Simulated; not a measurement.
# Bi (buckled honeycomb monolayer, one sheet): maximally localised Wannier functions

Where do the localised orbitals of Bi (buckled honeycomb monolayer, one sheet) sit, how far are they spread, and how do the settings change that? Plan: PBE, valence s p on half of the atoms, 6×6×1; PBE, all s p, disentangled, 6×6×1; r2SCAN, valence s p on half of the atoms, 6×6×1; r2SCAN, all s p, disentangled, 6×6×1; PBE with spin-orbit coupling, valence s p on half of the atoms, 6×6×1 (level, trial orbitals, Wannier mesh).

Method: plane waves, PAW.

1 further run of the same task is left out (it didn't finish).

**1. Starting point**

The structure is trigonal, space group P-3m1 (No. 164). Conventional cell: a = 4.315 Å, b = 4.315 Å, c = 27.053 Å, α = 90.00°, β = 90.00°, γ = 120.00°. Bi (site symmetry 3m) is surrounded by 3 Bi at 3.02 Å.

As a file:

```
Bi
1.0
     4.31490    0.00000    0.00000
    -2.15745    3.73681    0.00000
     0.00000    0.00000   27.05307
Bi
2
Direct
  0.33333 0.66667 0.31274
  0.66667 0.33333 0.37577
```

The cell was relaxed beforehand with r2SCAN; those runs aren't shown. The cell holds one sheet and vacuum, and is periodic in the plane alone; ε, where given, is a mean over the whole height of the cell, so ε₂ and ε₁ − 1 scale inversely with that height and aren't the sheet's own values. Spin-orbit coupling, which matters for Bi, is in the runs so named alone.

**2. PBE, valence s p on half of the atoms, 6×6×1**

input.yaml

```yaml
crystal:
  lattice:
    - [4.3148968673, 0.0, 0.0]
    - [-2.1574484337, 3.7368103018, 0.0]
    - [0.0, 0.0, 27.0530695984]
  atoms:
    - { symbol: Bi, position: [0.3333333333, 0.6666666667, 0.3127438476] }
    - { symbol: Bi, position: [0.6666666667, 0.3333333333, 0.3757745008] }
  periodic: [true, true, false]
kpoints:
  mp_grid: { grid: [6, 6, 1] }
  band_path:
    path:
      - [0, 0, 0]
      - [0.5, 0, 0]
      - [0.3333333333333, 0.3333333333333, 0]
      - [0, 0, 0]
    npoints: 10
hamiltonian:
  xc: pbe
scf:
  occupations: { method: fixed }
  n_extra_bands: 6
output:
  forces: false
  stress: false
  eigenvalues: true
  wannier:
    kmesh: [6, 6, 1]
    projections: [{ site: 0, l: s, shell: 6 }, { site: 0, l: p, shell: 6 }]
    minimise: true
    write_hr: true
    conv_tol: 1.0e-08
    max_iter: 3000
```

The run is started by

```console
$ dft run input.yaml --threads 4 --pin off --max-ram 5529MiB --backend cpu --events-out ev --progress --plain --runs-dir out
```

Log, shortened:

```text
Warning: RAYON_NUM_THREADS=4 ignored (pool sized by the plan → 4); use --threads N
scf.n_extra_bands = 6 over 15 filled bands (N_el = 30.0): the run solves 21 bands
[...]
Pseudopotentials: kind: paw
Pseudopotential: Bi, paw, valence charge 15, recommended cutoff 420 eV (normal), Bi.paw
Functional definition: PBE
[...]
Crystal: 2 atoms, lattice volume = 436.202 Å³
Basis set: ecut = 420 eV, 8473 PW (Γ)
Bands: 21, of which v1, the nominal top of the filled ones, is band 15 counted from 1 (14 counted from 0)
Symmetry: 12 space group operations
Space group: P-3m1 (ITA 164), of the structure as read, at distance tolerance 7.6e-5 Å
k-points: 7 of 36
[...]
SCF iter   1: F=—  HF=-24792.853727 eV  |F-HF|=—  |Δ(HF+E_count)|=         —  Δρ=5.05e-4  dr2=1.44e-3  ethr=1.77e-3  ⟨swp⟩=8.1  Hψ=751  notcnv=0  defer=26
[...]
SCF iter   6: F=-24792.857947 eV  HF=-24792.857947 eV  |F-HF|=3.13e-8  |Δ(HF+E_count)|=   7.17e-8  Δρ=1.18e-6  dr2=6.94e-9  ethr=3.33e-10  ⟨swp⟩=21.7  Hψ=1129  notcnv=0
[...]
NSCF: frozen V_eff on 31 k-points
NSCF: frozen V_eff on 10 k-points
the Wannier pass solved 10 of the 36 points of its mesh, and has the states at the others by symmetry: states obtained by the crystal's operations at points that were solved too leave a residual of 3.40e-13 eV (read by the count's bands and the next), within 6.67e-6 eV
SCF converged after 6 iterations
Free energy (F): -24792.857947 eV
[...]
E sigma→0 (E₀):  -24792.857947 eV
Fermi energy:    -4.174372 eV
[...]
--- Band table (eV; the first three rows and the last of 7) ---
  k-point 0: bands = ["-26.7893", "-26.7893", "-26.6522", "-26.6522", "-26.6284", "-26.4638", "-26.4638", "-26.4478", "-26.3464", "-26.3464", "-16.5901", "-12.5356", "-4.9312", "-4.1744", "-4.1744", "-3.5837", "-1.5616 (-1.5616°)", "-1.5616 (-1.5616°)", "-0.3841 (-0.3929°)", "-0.3257", "0.6958"]
[...]
  ° read free of the cell's end (the report's vacuum.weakly_bound_levels)
Wannier search: line search 1 of at most 3000: gauge-dependent spread (as the search counts it) 3.7037788 Å², largest recent change 1.7e0 Å² and fall left 7.1e-2 Å² against conv_tol 1.0e-8 Å², 0 stops escaped
```

Run time: 9.3 s. Hardware: 4 threads of Arm Neoverse N1, shared host; peak memory 0.67 GiB.

wannier.win, as written (k points left out):

```
! dft wannier90 interface
! projections by site (counted from 0) and shell: 0 6S, 0 6P
! states of the run's bands (counted from 1): combinations of 11-15
! their least projectability: 0.5081
num_bands = 4
num_wann  = 4
num_iter  = 2000
conv_tol = 1e-8
conv_window = 5
guiding_centres = true
write_hr = true

begin unit_cell_cart
Ang
  4.314896867304797  2.8867620530412558e-11  0.0
  -2.157448433677398  3.736810301781412  0.0
  0.0  0.0  27.0530695984
end unit_cell_cart

begin atoms_frac
Bi  0.3333333333333333  0.6666666666666666  0.3127438476
Bi  0.6666666666666666  0.3333333333333333  0.3757745008
end atoms_frac

mp_grid = 6 6 1
```

wannier.win names the bands that the functions span: combinations of 11-15 (counted from 1; 15 are filled). Combinations are drawn from entangled bands, so such a model needn't follow any one band.

The head of wannier.spreads.toml:

```toml
omega_i_ang2 = 12.150111826342965
omega_d_ang2 = 0.012675745622487418
omega_od_ang2 = 0.7758975316763238
omega_total_ang2 = 12.938685103641776
least_projectability = 0.5080948369924023
b_vectors_match_mmn = true
n_iter = 22
converged = true
rejected_fitted_steps = 0
```

The functions (centres in Å, on-site energies from the top of the filled bands):

```csv
n,x,y,z,spread (Å²),on-site (eV),nearest atoms,distance (Å)
1,0.000,2.491,8.109,2.297,-6.876,Bi1,0.35
2,-1.051,1.884,9.322,3.547,-4.126,Bi1,1.49
3,1.051,1.884,9.322,3.547,-4.126,Bi1,1.49
4,0.000,3.705,9.322,3.547,-4.126,Bi1,1.49
```

The largest hoppings ⟨m, 0|H|n, R⟩, one of each Hermitian pair (signs follow the phases of the functions):

```csv
m,n,R,distance (Å),t (eV)
1,4,0 0 0,1.72,-2.113
1,2,0 0 0,1.72,-2.113
1,3,0 0 0,1.72,-2.113
2,4,0 0 0,2.10,-1.477
2,3,0 0 0,2.10,-1.477
3,4,0 0 0,2.10,-1.477
4,3,0 1 0,2.21,-1.059
4,2,1 1 0,2.21,-1.059
```

Interpolated bands at the corners of the path, eV from the top of the filled bands:

```csv
point,e1,e2,e3,e4
Γ,-11.87,-5.66,0.00,0.00
M,-10.36,-4.53,-2.68,-1.46
K,-10.16,-3.23,-2.68,-1.98
Γ,-11.87,-5.66,0.00,0.00
```

Along the path each interpolated band stays within 0.65, 3.15, 0.56, 0.37 eV of the nearest computed level, from the lowest band up.

Misses of an eV or more mean that the model does not follow those bands.

**3. PBE, all s p, disentangled, 6×6×1**

Edit input.yaml of step 2 so:

```diff
@@ -22,3 +22,3 @@
   occupations: { method: fixed }
-  n_extra_bands: 6
+  n_extra_bands: 8
 output:
@@ -29,3 +29,3 @@
     kmesh: [6, 6, 1]
-    projections: [{ site: 0, l: s, shell: 6 }, { site: 0, l: p, shell: 6 }]
+    projections: [{ species: Bi, l: s, shell: 6 }, { species: Bi, l: p, shell: 6 }]
     minimise: true
@@ -34 +34,2 @@
     max_iter: 3000
+    disentanglement: { window: [-30.17, 12.42], frozen_window: [-12.17, -2.08] }
```

The run is started by

```console
$ dft run input.yaml --threads 4 --pin off --max-ram 5529MiB --backend cpu --events-out ev --progress --plain --runs-dir out
```

Log:

```text
Warning: RAYON_NUM_THREADS=4 ignored (pool sized by the plan → 4); use --threads N
scf.n_extra_bands = 8 over 15 filled bands (N_el = 30.0): the run solves 23 bands
Engine: dft, aarch64-unknown-linux-gnu
[... 3 set-up lines as earlier in the session ...]
  parameter kappa = 0.804
  parameter beta = 0.06672455060314922
  exchange = pbe_x(kappa = kappa, mu = beta*pi^2/3)
  correlation = pbe_c(beta = beta)
Crystal: 2 atoms, lattice volume = 436.202 Å³
Basis set: ecut = 420 eV, 8473 PW (Γ)
Bands: 23, of which v1, the nominal top of the filled ones, is band 15 counted from 1 (14 counted from 0)
[... 2 set-up lines as earlier in the session ...]
k-points: 7 of 36
Non-local potential: Bi, projectors of the file, l = 0: 2, l = 1: 2, l = 2: 2, l = 3: 2
PAW form: soft (Blöchl's): semilocal exchange-correlation on the pseudo side does not see the compensation charge
PAW one-centre angular grid: Bi, 590 points (default); XC on 64 Gauss nodes
Initial density: superposition of atomic densities (neutral atoms: chi_scale 0, normalization atom), corrected by the library's trained network
Initial wavefunctions: pseudopotential atomic-orbital guess
Functional: x = pbe(κ = 0.804, μ = 0.2195149727645171), c = pbe(β = 0.06672455060314922)
SCF iter   1: F=—  HF=-24792.853823 eV  |F-HF|=—  |Δ(HF+E_count)|=         —  Δρ=5.05e-4  dr2=1.44e-3  ethr=1.77e-3  ⟨swp⟩=7.9  Hψ=824  notcnv=0  defer=38
preconditioner: auto → Resta (q_TF=auto, 1.746 Å⁻¹)  ε∞=1.4  [insulator: Δε(μ)=0.608 eV  Ē_g=8.901 eV  n_scr=44 (ndim 8)  ℏωp=5.3 eV  f_vac=0.773  ε∞_Penn≈1.4  vacuum switching on, ρ_ref=5.7e-3 e/Å³]
SCF iter   2: F=—  HF=-24792.856156 eV  |F-HF|=—  |Δ(HF+E_count)|=   2.33e-3  Δρ=2.63e-4  dr2=3.76e-4  ethr=4.81e-6  ⟨swp⟩=4.3  Hψ=424  notcnv=0  defer=41
SCF iter   3: F=—  HF=-24792.858042 eV  |F-HF|=—  |Δ(HF+E_count)|=   1.89e-3  Δρ=8.69e-5  dr2=8.95e-5  ethr=1.25e-6  ⟨swp⟩=4.3  Hψ=323  notcnv=0  defer=40
SCF iter   4: F=—  HF=-24792.857944 eV  |F-HF|=—  |Δ(HF+E_count)|=   9.73e-5  Δρ=1.82e-5  dr2=2.36e-6  ethr=2.98e-7  ⟨swp⟩=2.3  Hψ=281  notcnv=0  defer=40
iter 5 did not close the SCF: its close was put off for the readings that it lacked (scf_convergence_deferred on its scf_iter line)
SCF iter   5: F=-24792.857947 eV  HF=-24792.857947 eV  |F-HF|=2.17e-7  |Δ(HF+E_count)|=   2.38e-6  Δρ=3.93e-6  dr2=5.11e-8  ethr=7.88e-9  ⟨swp⟩=3.1  Hψ=275  notcnv=0  defer=41
SCF iter   6: F=-24792.857947 eV  HF=-24792.857947 eV  |F-HF|=2.79e-8  |Δ(HF+E_count)|=   2.12e-7  Δρ=1.04e-6  dr2=3.16e-9  ethr=1.70e-10  ⟨swp⟩=19.7  Hψ=1520  notcnv=0
SCF 1 converged in 6 iterations: F = -24792.857947 eV  dr2 = 3.16e-9
NSCF: frozen V_eff on 31 k-points
NSCF: frozen V_eff on 10 k-points
the Wannier pass solved 10 of the 36 points of its mesh, and has the states at the others by symmetry: states obtained by the crystal's operations at points that were solved too leave a residual of 3.07e-13 eV (read by the count's bands and the next), within 6.67e-6 eV
NSCF: frozen V_eff on 10 k-points
the Wannier pass solved 10 of the 36 points of its mesh, and has the states at the others by symmetry: states obtained by the crystal's operations at points that were solved too leave a residual of 2.68e-13 eV (read by the count's bands and the next), within 6.67e-6 eV
NSCF: frozen V_eff on 10 k-points
the Wannier pass solved 10 of the 36 points of its mesh, and has the states at the others by symmetry: states obtained by the crystal's operations at points that were solved too leave a residual of 3.45e-13 eV (read by the count's bands and the next), within 6.67e-6 eV
NSCF: frozen V_eff on 10 k-points
the Wannier pass solved 10 of the 36 points of its mesh, and has the states at the others by symmetry: states obtained by the crystal's operations at points that were solved too leave a residual of 3.24e-13 eV (read by the count's bands and the next), within 6.67e-6 eV
NSCF: frozen V_eff on 10 k-points
the Wannier pass solved 10 of the 36 points of its mesh, and has the states at the others by symmetry: states obtained by the crystal's operations at points that were solved too leave a residual of 5.90e-13 eV (read by the count's bands and the next), within 6.67e-6 eV
SCF converged after 6 iterations
Free energy (F): -24792.857947 eV
Harris-Foulkes:  -24792.857947 eV  (|F-HF|=2.79e-8)
Internal energy: -24792.857947 eV  (E = F + TS)
E sigma→0 (E₀):  -24792.857947 eV
Fermi energy:    -4.174305 eV
--- Per-component energies (eV) ---
  E_band       = -624.477935
  E_kinetic    = 604.725738
  E_local      = -31581.464207  (includes V_loc(G=0)·N_el)
  E_nonlocal   = 1118.317694
  E_hartree    = 15046.551651
  E_xc         = -301.307861
  E_vxc        = -286.793706  (∫ρ·V_xc dr)
  E_paw        = -21326.643547  (= ΣΔE_a)
  E_vpaw       = -572.366924  (= ΣTr[D̂ρ^β])
  E_aug_tail   = -0.000872  (compensation charges beyond the density's cutoff)
  E_ewald      = 11646.963458
  E_smearing   = -0.000000  (= −TS)
  E_closure    = 0.000000  (closes the sum)
  Σ components = -24792.857947   (vs F -24792.857947, Δ=0.00e0)
--- Band table (eV; the first three rows and the last of 7) ---
  k-point 0: bands = ["-26.7892", "-26.7892", "-26.6522", "-26.6522", "-26.6284", "-26.4638", "-26.4638", "-26.4478", "-26.3463", "-26.3463", "-16.5900", "-12.5356", "-4.9312", "-4.1743", "-4.1743", "-3.5836", "-1.5615 (-1.5615°)", "-1.5615 (-1.5615°)", "-0.3842 (-0.3930°)", "-0.3258 (-0.3375°)", "0.6957", "0.7189", "1.5708"]
  k-point 1: bands = ["-26.7855", "-26.7659", "-26.6522", "-26.6369", "-26.6177", "-26.4740", "-26.4680", "-26.4516", "-26.3768", "-26.3480", "-16.3390", "-12.6456", "-5.9031", "-4.8925", "-4.6776", "-2.8757", "-1.6601 (-1.6601°)", "-1.1579 (-1.1579°)", "-0.0723 (-0.0813°)", "0.0795 (0.0594°)", "1.0009", "1.0908", "2.0924"]
  k-point 2: bands = ["-26.7779", "-26.7035", "-26.6558", "-26.5975", "-26.5824", "-26.5035", "-26.4922", "-26.4662", "-26.4405", "-26.3513", "-15.6546", "-13.1351", "-7.0668", "-5.3636", "-5.3396", "-3.1659", "-1.4367", "-0.8812", "0.5610 (0.5584°)", "0.7535 (0.7486°)", "1.5652", "1.7809", "2.2930"]
  k-point 6: bands = ["-26.7722", "-26.6074", "-26.5975", "-26.5975", "-26.5815", "-26.5815", "-26.5003", "-26.4832", "-26.4832", "-26.3623", "-14.3335", "-14.3335", "-7.4090", "-6.1592", "-6.1592", "-2.7508", "-1.0556", "-1.0556", "1.9336 (1.9335°)", "2.4319 (2.4317°)", "2.4319 (2.4317°)", "3.0077", "3.0499"]
  ° read free of the cell's end (the report's vacuum.weakly_bound_levels)
Wannier search: line search 1 of at most 3000: gauge-dependent spread (as the search counts it) 7.1526956 Å², largest recent change 1.7e0 Å² and fall left 9.4e-3 Å² against conv_tol 1.0e-8 Å², 0 stops escaped
```

Run time: 97 s. Hardware: 4 threads of Arm Neoverse N1, shared host; peak memory 1.2 GiB.

The windows are typed on the program's own energy scale, on which the last band filled by count tops at -4.17 eV.

The head of wannier.spreads.toml:

```toml
omega_i_ang2 = 15.452703215608665
omega_d_ang2 = 0.021543468390737085
omega_od_ang2 = 3.188963085734812
omega_total_ang2 = 18.663209769734213
least_projectability = 0.8697722511027053
b_vectors_match_mmn = true
n_iter = 35
converged = true
rejected_fitted_steps = 2
dis_converged = true
dis_n_iter = 271
dis_n_moved = 0
```

The functions (centres in Å, on-site energies from the top of the filled bands):

```csv
n,x,y,z,spread (Å²),on-site (eV),nearest atoms,distance (Å)
1,0.000,2.491,9.147,2.138,-2.892,Bi1,0.69
2,2.157,1.246,9.480,2.138,-2.892,Bi2,0.69
3,-0.623,2.851,8.175,2.398,-1.866,Bi1,0.77
4,0.623,2.851,8.175,2.398,-1.866,Bi1,0.77
5,0.000,1.772,8.175,2.398,-1.866,Bi1,0.77
6,2.780,0.886,10.451,2.398,-1.866,Bi2,0.77
7,1.535,0.886,10.451,2.398,-1.866,Bi2,0.77
8,2.157,1.965,10.451,2.398,-1.866,Bi2,0.77
```

The largest hoppings ⟨m, 0|H|n, R⟩, one of each Hermitian pair (signs follow the phases of the functions):

```csv
m,n,R,distance (Å),t (eV)
1,5,0 0 0,1.21,2.618
2,8,0 0 0,1.21,-2.618
1,4,0 0 0,1.21,-2.618
2,6,0 0 0,1.21,-2.618
1,3,0 0 0,1.21,2.618
2,7,0 0 0,1.21,2.618
6,8,0 0 0,1.25,-2.229
4,5,0 0 0,1.25,2.229
7,8,0 0 0,1.25,2.229
3,5,0 0 0,1.25,-2.229
6,7,0 0 0,1.25,2.229
3,4,0 0 0,1.25,2.229
7,4,1 0 0,4.54,1.000
5,8,0 1 0,4.54,1.000
```

Interpolated bands at the corners of the path, eV from the top of the filled bands:

```csv
point,e1,e2,e3,e4,e5,e6,e7,e8
Γ,-10.49,-7.69,-0.76,0.00,0.00,0.59,2.69,2.69
M,-10.38,-9.37,-3.11,-1.67,-1.46,1.40,2.60,3.52
K,-9.90,-9.90,-3.23,-1.98,-1.98,1.42,3.53,3.53
Γ,-10.49,-7.69,-0.76,0.00,0.00,0.59,2.69,2.69
```

Along the path each interpolated band stays within 1.92, 0.67, 0.03, 0.03, 0.02, 0.11, 0.41, 0.57 eV of the nearest computed level, from the lowest band up; bands outside the frozen window needn't match, and between the mesh's points a coarse mesh lets the others stray too.

Misses of an eV or more mean that the model does not follow those bands.

**4. r2SCAN, valence s p on half of the atoms, 6×6×1**

Edit input.yaml of step 3 so:

```diff
@@ -19,6 +19,6 @@
 hamiltonian:
-  xc: pbe
+  xc: r2scan
 scf:
   occupations: { method: fixed }
-  n_extra_bands: 8
+  n_extra_bands: 6
 output:
@@ -29,3 +29,3 @@
     kmesh: [6, 6, 1]
-    projections: [{ species: Bi, l: s, shell: 6 }, { species: Bi, l: p, shell: 6 }]
+    projections: [{ site: 0, l: s, shell: 6 }, { site: 0, l: p, shell: 6 }]
     minimise: true
@@ -34,2 +34 @@
     max_iter: 3000
-    disentanglement: { window: [-30.17, 12.42], frozen_window: [-12.17, -2.08] }
```

The run is started by

```console
$ dft run input.yaml --threads 4 --pin off --max-ram 5529MiB --backend cpu --events-out ev --progress --plain --runs-dir out
```

Log, shortened:

```text
Warning: RAYON_NUM_THREADS=4 ignored (pool sized by the plan → 4); use --threads N
scf.n_extra_bands = 6 over 15 filled bands (N_el = 30.0): the run solves 21 bands
[...]
[... 1 set-up line as earlier in the session ...]
Pseudopotential: Bi, paw, valence charge 15, recommended cutoff 500 eV (meta_gga), Bi.paw
Functional definition: r2SCAN
[...]
Crystal: 2 atoms, lattice volume = 436.202 Å³
Basis set: ecut = 500 eV, 11037 PW (Γ), exchange–correlation on 128×128×800 points (64 copies of the dense FFT grid, shifted against one another)
Bands: 21, of which v1, the nominal top of the filled ones, is band 15 counted from 1 (14 counted from 0)
[... 2 set-up lines as earlier in the session ...]
k-points: 7 of 36
[...]
SCF iter   1: F=—  HF=-24821.850263 eV  |F-HF|=—  |Δ(HF+E_count)|=         —  Δρ=1.40e-3  dr2=4.67e-3  dr2_τ=4.74e-3  ethr=1.77e-3  ⟨swp⟩=7.6  Hψ=727  notcnv=0  defer=24
[...]
SCF iter   6: F=-24821.860668 eV  HF=-24821.860668 eV  |F-HF|=6.00e-8  |Δ(HF+E_count)|=   1.12e-6  Δρ=1.44e-6  dr2=9.61e-9  dr2_τ=5.05e-10  ethr=3.33e-10  ⟨swp⟩=22.6  Hψ=1175  notcnv=0
[...]
NSCF: frozen V_eff on 31 k-points
NSCF: frozen V_eff on 10 k-points
the Wannier pass solved 10 of the 36 points of its mesh, and has the states at the others by symmetry: states obtained by the crystal's operations at points that were solved too leave a residual of 2.59e-13 eV (read by the count's bands and the next), within 6.67e-6 eV
SCF converged after 6 iterations
Free energy (F): -24821.860668 eV
[...]
E sigma→0 (E₀):  -24821.860668 eV
Fermi energy:    -4.372009 eV
[...]
--- Band table (eV; the first three rows and the last of 7) ---
[... band rows left out ...]
[...]
  ° read free of the cell's end (the report's vacuum.weakly_bound_levels)
Wannier search: line search 1 of at most 3000: gauge-dependent spread (as the search counts it) 3.6691420 Å², largest recent change 1.7e0 Å² and fall left 7.8e-2 Å² against conv_tol 1.0e-8 Å², 0 stops escaped
```

It took 22 s on 4 threads of Arm Neoverse N1, shared host; peak memory 1.3 GiB.

wannier.win names the bands that the functions span: combinations of 11-15 (counted from 1; 15 are filled). Combinations are drawn from entangled bands, so such a model needn't follow any one band.

The head of wannier.spreads.toml:

```toml
omega_i_ang2 = 11.794786510837298
omega_d_ang2 = 0.011149529695999858
omega_od_ang2 = 0.7228143536911149
omega_total_ang2 = 12.528750394224414
least_projectability = 0.5207098079261011
b_vectors_match_mmn = true
n_iter = 22
converged = true
rejected_fitted_steps = 0
```

The functions (centres in Å, on-site energies from the top of the filled bands):

```csv
n,x,y,z,spread (Å²),on-site (eV),nearest atoms,distance (Å)
1,0.000,2.491,8.092,2.257,-7.003,Bi1,0.37
2,-1.052,1.884,9.322,3.424,-4.310,Bi1,1.49
3,1.052,1.884,9.322,3.424,-4.310,Bi1,1.49
4,0.000,3.706,9.322,3.424,-4.310,Bi1,1.49
```

Along the path each interpolated band stays within 0.68, 3.28, 0.47, 0.38 eV of the nearest computed level, from the lowest band up.

Misses of an eV or more mean that the model does not follow those bands.

(Part 1 of 2 ends here.)
